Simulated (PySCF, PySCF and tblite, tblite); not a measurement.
# C₆H₆F₂N₂: telling isomers apart by computed NMR

Aim: see whether computed shieldings tell isomers of C₆H₆F₂N₂ apart.

Programs: PySCF 2.14.0 with density-fitted response routines of our own, and tblite 0.8.0. All values are computed, except where a source is named. Atoms count from 0 throughout.

## 1. The starting structure

16 atoms, charge 0, multiplicity 1; geometry from: MMFF94s geometry. This is the first candidate.

Bonds of the start (Å): C0–C1 1.49, C0–H10 1.10, C0–H11 1.09, C0–H12 1.11, C1–C2 1.38, C1–N9 1.36, C2–H13 1.09, C2–N3 1.35, C4–C5 1.38, C4–H14 1.09, C5–C6 1.51, C5–N9 1.37, C6–F7 1.37, C6–F8 1.36, C6–H15 1.11, N3–C4 1.36.

## 2. GFN2-xTB relaxation, isomer A, conformer 1

The job: settings as JSON, then the geometry in Å.

```
{"job": {"xc": "GFN2-xTB", "basis": "xTB", "kind": "relax"}, "charge": 0, "multiplicity": 1}
C     -2.392700    -0.722800     0.744200
C     -1.179000    -0.079200     0.162800
C     -1.262400     1.047100    -0.621500
N     -0.194200     1.670300    -1.174300
C      0.999700     1.092400    -0.870700
C      1.118200    -0.039200    -0.087100
C      2.493500    -0.598000     0.178000
F      3.323300     0.297700     0.806000
F      3.149500    -0.964900    -0.961000
N      0.023400    -0.647900     0.459800
H     -3.073900    -1.043800    -0.060000
H     -2.144500    -1.601400     1.346000
H     -2.934200    -0.010000     1.400900
H     -2.225400     1.504500    -0.857200
H      1.866000     1.590900    -1.308300
H      2.425000    -1.486800     0.831200
```

Run with:

```
> OMP_NUM_THREADS=1 python ens_run.py task.json out
```

The driver reads the study from task.json and runs its stages one after another.

The program printed:

```text
step      E/eV     max force
  0    -848.95790    2.354
  1    -849.09486    1.228
  2    -849.12927    0.333
  3    -849.14491    0.248
  4    -849.15473    0.224
  5    -849.16008    0.184
  6    -849.16523    0.187
  7    -849.16842    0.136
  8    -849.17005    0.095
  9    -849.17106    0.091
 10    -849.17199    0.092
 11    -849.17271    0.078
 12    -849.17328    0.073
 13    -849.17397    0.072
 14    -849.17489    0.086
 15    -849.17583    0.076
 16    -849.17659    0.069
 17    -849.17725    0.069
 18    -849.17795    0.089
 19    -849.17860    0.067
 20    -849.17907    0.050
 21    -849.17938    0.044
 22    -849.17963    0.047
 23    -849.17985    0.040
 24    -849.17985    0.040
 25    -849.17992    0.023
 26    -849.17997    0.016
 27    -849.17999    0.014
 28    -849.18001    0.011
 29    -849.18003    0.008
 30    -849.18004    0.007
 31    -849.18004    0.005
 32    -849.18005    0.005
 33    -849.18005    0.005
 34    -849.18006    0.005
 35    -849.18006    0.004
 36    -849.18006    0.004
```

Relaxing gained 0.222 eV and moved the atoms by 0.06 Å on average (rms).

## 3. Shieldings, isomer A, conformer 1: wB97X-D/pcSseg-1 in methanol

The job: settings as JSON, then the geometry in Å.

```
{"job": {"xc": "wB97X-D", "basis": "pcSseg-1", "solvent": "methanol", "kind": "nmr", "pop": true}, "charge": 0, "multiplicity": 1}
C     -2.347093    -0.740304     0.753959
C     -1.153183    -0.071681     0.162230
C     -1.253580     1.070116    -0.641389
N     -0.195061     1.659090    -1.162530
C      0.991785     1.131067    -0.900726
C      1.103446    -0.002253    -0.105023
C      2.437976    -0.627135     0.210046
F      3.254077     0.263288     0.828209
F      3.080281    -0.992673    -0.927890
N      0.038429    -0.595077     0.419894
H     -3.026185    -1.061897    -0.033707
H     -2.032127    -1.602437     1.334184
H     -2.884740    -0.046842     1.398254
H     -2.211135     1.518719    -0.869026
H      1.853516     1.619738    -1.331329
H      2.335997    -1.512777     0.853434
```

The program printed:

```text
coarse grid: 14536 points
cycle   1  E = -541.0119453824  dE =  2.102e+00  |g| = 8.013e-01  |ddm| = 3.784e+00
cycle   2  E = -541.0132671909  dE = -1.322e-03  |g| = 8.931e-01  |ddm| = 1.013e+00
cycle   3  E = -541.1344720801  dE = -1.212e-01  |g| = 5.653e-02  |ddm| = 4.900e-01
cycle   4  E = -541.1351116310  dE = -6.396e-04  |g| = 2.432e-02  |ddm| = 8.783e-02
cycle   5  E = -541.1352472711  dE = -1.356e-04  |g| = 7.503e-03  |ddm| = 3.472e-02
cycle   6  E = -541.1352613507  dE = -1.408e-05  |g| = 2.609e-03  |ddm| = 1.104e-02
cycle   7  E = -541.1352632904  dE = -1.940e-06  |g| = 6.991e-04  |ddm| = 3.983e-03
final grid: 144672 points
cycle   8  E = -541.2085942651  dE = -2.611e-04  |g| = 8.420e-03  |ddm| = 5.051e-02
cycle   9  E = -541.2085972142  dE = -2.949e-06  |g| = 8.362e-03  |ddm| = 1.174e-02
cycle  10  E = -541.2086073274  dE = -1.011e-05  |g| = 6.774e-04  |ddm| = 4.564e-03
cycle  11  E = -541.2086074376  dE = -1.102e-07  |g| = 3.619e-04  |ddm| = 1.195e-03
cycle  12  E = -541.2086074705  dE = -3.290e-08  |g| = 6.961e-05  |ddm| = 3.944e-04
cycle  13  E = -541.2086074721  dE = -1.676e-09  |g| = 3.621e-05  |ddm| = 1.346e-04
cycle  14  E = -541.2086074726  dE = -4.679e-10  |g| = 8.152e-06  |ddm| = 5.646e-05
converged SCF energy = -541.2086074726

GIAO shielding tensors (ppm)
atom      isotropic    diamagn.    paramagn.     s11        s22        s33       span
  0 C      162.356     246.683     -84.327    140.659    156.697    189.711     49.052
  1 C       24.856     260.630    -235.774    -71.765     -5.235    151.567    223.332
  2 C       31.842     253.228    -221.386    -75.044     24.723    145.848    220.892
  3 N     -105.467     331.817    -437.284   -432.532   -201.339    317.471    750.003
  4 C       38.462     252.152    -213.690    -69.019     26.867    157.537    226.557
  5 C       31.186     262.477    -231.291    -71.330     21.445    143.444    214.774
  6 C       62.585     239.682    -177.097     53.198     65.288     69.268     16.070
  7 F      304.765     471.363    -166.598    208.571    330.776    374.947    166.376
  8 F      304.555     471.367    -166.812    208.416    330.421    374.829    166.413
  9 N      -93.725     335.817    -429.542   -370.504   -178.750    268.081    638.585
 10 H       28.732      27.889       0.842     24.733     27.276     34.186      9.453
 11 H       29.177      29.459      -0.282     24.436     28.641     34.455     10.019
 12 H       28.732      27.889       0.843     24.743     27.265     34.188      9.445
 13 H       22.627      31.063      -8.436     18.566     21.785     27.530      8.964
 14 H       22.461      30.381      -7.920     18.577     20.941     27.864      9.287
 15 H       24.560      27.789      -3.229     22.315     23.153     28.211      5.896
```

Wall time 40 s (1 thread of Arm Neoverse V1, shared host).

This run: HOMO -9.48 eV, LUMO 0.14 eV; dipole 3.69 D.

## 4. Single-point energy, isomer A, conformer 1: B3LYP/def2-SVP in methanol

The job, as its differences from that of step 3:

```diff
@@ -1,2 +1,2 @@
-{"job": {"xc": "wB97X-D", "basis": "pcSseg-1", "solvent": "methanol", "kind": "nmr", "pop": true}, "charge": 0, "multiplicity": 1}
+{"job": {"xc": "B3LYP", "basis": "def2-SVP", "solvent": "methanol", "kind": "sp"}, "charge": 0, "multiplicity": 1}
 C     -2.347093    -0.740304     0.753959
```

The program printed:

```text
coarse grid: 14536 points
cycle   1  E = -540.8424753115  dE =  1.647e+00  |g| = 7.693e-01  |ddm| = 4.621e+00
cycle   2  E = -540.7275524757  dE =  1.149e-01  |g| = 1.135e+00  |ddm| = 1.711e+00
cycle   3  E = -540.9482933230  dE = -2.207e-01  |g| = 8.193e-02  |ddm| = 1.023e+00
cycle   4  E = -540.9493727008  dE = -1.079e-03  |g| = 4.553e-02  |ddm| = 1.167e-01
cycle   5  E = -540.9498580613  dE = -4.854e-04  |g| = 1.234e-02  |ddm| = 5.327e-02
cycle   6  E = -540.9498922678  dE = -3.421e-05  |g| = 4.253e-03  |ddm| = 1.553e-02
cycle   7  E = -540.9498964735  dE = -4.206e-06  |g| = 1.097e-03  |ddm| = 4.618e-03
final grid: 144672 points
cycle   8  E = -541.0318490496  dE = -4.368e-05  |g| = 6.114e-03  |ddm| = 3.203e-02
cycle   9  E = -541.0318444080  dE =  4.642e-06  |g| = 8.142e-03  |ddm| = 1.200e-02
cycle  10  E = -541.0318566311  dE = -1.222e-05  |g| = 8.374e-04  |ddm| = 6.907e-03
cycle  11  E = -541.0318567764  dE = -1.453e-07  |g| = 2.549e-04  |ddm| = 1.005e-03
cycle  12  E = -541.0318567885  dE = -1.218e-08  |g| = 1.222e-04  |ddm| = 3.431e-04
cycle  13  E = -541.0318567918  dE = -3.261e-09  |g| = 2.089e-05  |ddm| = 1.287e-04
cycle  14  E = -541.0318567919  dE = -9.550e-11  |g| = 7.265e-06  |ddm| = 2.660e-05
converged SCF energy = -541.0318567919
```

It took 11 s on 1 thread of Arm Neoverse V1, shared host.

This run: HOMO -7.08 eV, LUMO -1.59 eV; dipole 3.42 D.

## 5. Averages, isomer A: properties at wB97X-D/pcSseg-1 in methanol

The job: settings as JSON, then the geometry in Å.

```
{"job": {"study": "conf", "smiles": "Cc1cncc(C(F)F)n1", "search": {"seed": 9514, "n_embed": 60, "ff_keep": 14, "window": 2.5, "nmax": 4, "temps": [250, 298.15, 350], "t_ref": 298.15, "order": 0.002}, "level": {"nmr": {"xc": "wB97X-D", "basis": "pcSseg-1", "solvent": "methanol"}, "sp": {"xc": "B3LYP", "basis": "def2-SVP", "solvent": "methanol"}}, "kind": "conf"}, "charge": 0, "multiplicity": 1}
C     -2.347093    -0.740304     0.753959
C     -1.153183    -0.071681     0.162230
C     -1.253580     1.070116    -0.641389
N     -0.195061     1.659090    -1.162530
C      0.991785     1.131067    -0.900726
C      1.103446    -0.002253    -0.105023
C      2.437976    -0.627135     0.210046
F      3.254077     0.263288     0.828209
F      3.080281    -0.992673    -0.927890
N      0.038429    -0.595077     0.419894
H     -3.026185    -1.061897    -0.033707
H     -2.032127    -1.602437     1.334184
H     -2.884740    -0.046842     1.398254
H     -2.211135     1.518719    -0.869026
H      1.853516     1.619738    -1.331329
H      2.335997    -1.512777     0.853434
```

The program printed:

```text
conformer  sym    E(xTB)   E(DFT)   G(298.15 K)  weight  dipole/D
    1     Cs      0.000    0.000    0.000   1.0000    3.419

mean shielding (ppm) by class
class atoms           250 K   298.15 K      350 K
  0 C  0            162.356    162.356    162.356
  1 C  1             24.856     24.856     24.856
  2 C  2             31.842     31.842     31.842
  3 N  3           -105.467   -105.467   -105.467
  4 C  4             38.462     38.462     38.462
  5 C  5             31.186     31.186     31.186
  6 C  6             62.585     62.585     62.585
  7 F  7,8           304.66     304.66     304.66
  8 N  9            -93.725    -93.725    -93.725
  9 H  10,11,12       28.88      28.88      28.88
 10 H  13            22.627     22.627     22.627
 11 H  14            22.461     22.461     22.461
 12 H  15             24.56      24.56      24.56
```

The search (ETKDG and KDG, MMFF94s, GFN2-xTB) embedded 60 structures, kept 1 distinct ones after the force field and 1 after xTB; 1 was carried on (window 2.5 kcal/mol at the search's own energies). Energies: B3LYP/def2-SVP in methanol with D3(BJ).

Conformer by conformer (298 K):

```
no.  group  mirror pair  ΔE xTB  ΔE DFT    ΔG  weight (%)  μ (D)  N9–C5–C6–F7 (°)     A, B, C (GHz)
  1     Cs           no    0.00    0.00  0.00       100.0   3.42             -122  2.71, 0.86, 0.74
```

Energies in kcal/mol. ΔG holds xTB vibrations and rotation, symmetry numbers and mirror pairs.

Shifts against references run at the same level (¹H TMS 31.81, ¹³C TMS 188.0 ppm of shielding), by class of atoms, at 298 K:

```
        atoms                                               environment     average
           C1       substituted aromatic carbon next to a ring nitrogen       163.1
           C5       substituted aromatic carbon next to a ring nitrogen       156.8
           C2                       aromatic CH next to a ring nitrogen       156.1
           C4                       aromatic CH next to a ring nitrogen       149.5
           C6                 sp3 CH bonded to 2 F, on an aromatic ring       125.4
           C0                         methyl carbon on an aromatic ring        25.6
          H14        hydrogen on an aromatic CH next to a ring nitrogen        9.35
          H13        hydrogen on an aromatic CH next to a ring nitrogen        9.18
          H15  hydrogen on an sp3 CH bonded to 2 F, on an aromatic ring        7.25
H10, H11, H12           hydrogen on a methyl carbon on an aromatic ring        2.93
           N3                               pyridine-type ring nitrogen  -105.5 (σ)
           N9                               pyridine-type ring nitrogen   -93.7 (σ)
       F7, F8                                   fluorine of a CF2 group   304.7 (σ)
```

Effective distances for nuclear Overhauser effects, ⟨r⁻⁶⟩^(−1/6) over all pairs of two classes (Å): H10···H13 2.99; H14···H15 3.85.

## 6. GFN2-xTB relaxation, isomer B, conformer 1

The job: settings as JSON, then the geometry in Å.

```
{"job": {"xc": "GFN2-xTB", "basis": "xTB", "kind": "relax"}, "charge": 0, "multiplicity": 1}
C      2.859900     0.066800    -0.301100
C      1.358600     0.037600    -0.159200
C      0.788200    -0.047600     1.112700
N     -0.562900    -0.072300     1.290400
C     -1.321800    -0.037200     0.175000
C     -2.825900    -0.070700     0.271500
F     -3.369400    -1.130800    -0.385300
F     -3.405800     1.039000    -0.264100
C     -0.729000     0.038200    -1.087300
N      0.604000     0.075900    -1.268900
H      3.294000    -0.838700     0.118900
H      3.130700     0.127100    -1.354200
H      3.257400     0.945600     0.223500
H      1.383600    -0.080200     2.009900
H     -3.134600    -0.122000     1.323400
H     -1.334800     0.078300    -1.981900
```

The program printed:

```text
step      E/eV     max force
  0    -849.04619    2.157
  1    -849.12270    0.508
  2    -849.14190    0.380
  3    -849.15922    0.240
  4    -849.16467    0.189
  5    -849.17079    0.160
  6    -849.17446    0.120
  7    -849.17699    0.102
  8    -849.17837    0.096
  9    -849.17943    0.079
 10    -849.18023    0.076
 11    -849.18086    0.072
 12    -849.18142    0.066
 13    -849.18198    0.062
 14    -849.18243    0.048
 15    -849.18268    0.037
 16    -849.18268    0.037
 17    -849.18277    0.029
 18    -849.18302    0.027
 19    -849.18309    0.025
 20    -849.18319    0.028
 21    -849.18326    0.030
 22    -849.18336    0.028
 23    -849.18342    0.020
 24    -849.18346    0.016
 25    -849.18349    0.019
 26    -849.18352    0.017
 27    -849.18355    0.014
 28    -849.18357    0.014
 29    -849.18359    0.014
 30    -849.18361    0.013
 31    -849.18363    0.012
 32    -849.18364    0.006
 33    -849.18364    0.007
 34    -849.18365    0.006
 35    -849.18365    0.005
 36    -849.18365    0.005
 37    -849.18366    0.003
```

Gain 0.137 eV; displacement 0.05 Å root mean square.

## 7. Shieldings, isomer B, conformer 1: wB97X-D/pcSseg-1 in methanol

The job: settings as JSON, then the geometry in Å.

```
{"job": {"xc": "wB97X-D", "basis": "pcSseg-1", "solvent": "methanol", "kind": "nmr", "pop": false}, "charge": 0, "multiplicity": 1}
C      2.832552     0.068533    -0.304142
C      1.350990     0.032138    -0.145387
C      0.735887    -0.044773     1.109600
N     -0.575319    -0.075931     1.243789
C     -1.302409    -0.031613     0.131940
C     -2.797119    -0.067702     0.304826
F     -3.335222    -1.127059    -0.351215
F     -3.373697     1.035052    -0.237100
C     -0.703364     0.043766    -1.119955
N      0.612346     0.075016    -1.247463
H      3.278788    -0.828120     0.122492
H      3.082470     0.130352    -1.359056
H      3.245808     0.929876     0.217734
H      1.310235    -0.081556     2.025116
H     -3.086269    -0.128761     1.363727
H     -1.283276     0.079726    -2.031519
```

The program printed:

```text
coarse grid: 14536 points
cycle   1  E = -541.0131181235  dE =  2.101e+00  |g| = 7.989e-01  |ddm| = 3.778e+00
cycle   2  E = -541.0155520445  dE = -2.434e-03  |g| = 8.855e-01  |ddm| = 1.009e+00
cycle   3  E = -541.1346171296  dE = -1.191e-01  |g| = 5.676e-02  |ddm| = 4.895e-01
cycle   4  E = -541.1352560726  dE = -6.389e-04  |g| = 2.478e-02  |ddm| = 8.697e-02
cycle   5  E = -541.1353963401  dE = -1.403e-04  |g| = 7.870e-03  |ddm| = 3.568e-02
cycle   6  E = -541.1354117354  dE = -1.540e-05  |g| = 2.715e-03  |ddm| = 1.094e-02
cycle   7  E = -541.1354137817  dE = -2.046e-06  |g| = 7.055e-04  |ddm| = 4.206e-03
final grid: 144672 points
cycle   8  E = -541.2089428060  dE = -2.092e-04  |g| = 9.108e-03  |ddm| = 4.956e-02
cycle   9  E = -541.2089438369  dE = -1.031e-06  |g| = 9.443e-03  |ddm| = 1.271e-02
cycle  10  E = -541.2089568148  dE = -1.298e-05  |g| = 5.982e-04  |ddm| = 5.263e-03
cycle  11  E = -541.2089569041  dE = -8.929e-08  |g| = 3.462e-04  |ddm| = 1.196e-03
cycle  12  E = -541.2089569329  dE = -2.882e-08  |g| = 6.114e-05  |ddm| = 4.073e-04
cycle  13  E = -541.2089569341  dE = -1.180e-09  |g| = 3.246e-05  |ddm| = 1.339e-04
cycle  14  E = -541.2089569344  dE = -2.990e-10  |g| = 6.242e-06  |ddm| = 5.788e-05
converged SCF energy = -541.2089569344

GIAO shielding tensors (ppm)
atom      isotropic    diamagn.    paramagn.     s11        s22        s33       span
  0 C      161.895     246.273     -84.378    140.617    155.489    189.578     48.962
  1 C       21.203     261.177    -239.974    -78.579    -10.621    152.811    231.390
  2 C       35.655     254.420    -218.765    -67.468     29.462    144.971    212.439
  3 N      -97.306     333.537    -430.843   -399.265   -188.208    295.554    694.818
  4 C       33.586     263.481    -229.895    -68.176     21.601    147.333    215.509
  5 C       62.705     237.408    -174.703     53.281     66.185     68.650     15.369
  6 F      304.517     472.145    -167.628    207.651    331.115    374.786    167.136
  7 F      304.425     472.150    -167.725    207.620    330.905    374.749    167.129
  8 C       35.430     253.048    -217.619    -72.356     24.926    153.719    226.075
  9 N     -101.366     333.720    -435.085   -401.727   -191.738    289.368    691.095
 10 H       28.715      27.575       1.141     24.701     27.425     34.020      9.318
 11 H       29.097      28.325       0.772     24.525     28.242     34.524      9.998
 12 H       28.718      27.584       1.134     24.695     27.438     34.021      9.326
 13 H       22.805      32.216      -9.411     18.493     22.278     27.644      9.151
 14 H       24.535      26.605      -2.071     22.370     23.010     28.223      5.853
 15 H       22.391      31.294      -8.903     18.306     20.955     27.913      9.606
```

Wall time 37 s (1 thread of Arm Neoverse V1, shared host).

Key values: HOMO -9.48 eV, LUMO 0.19 eV; dipole 3.62 D.

[end of part 1 of 3]
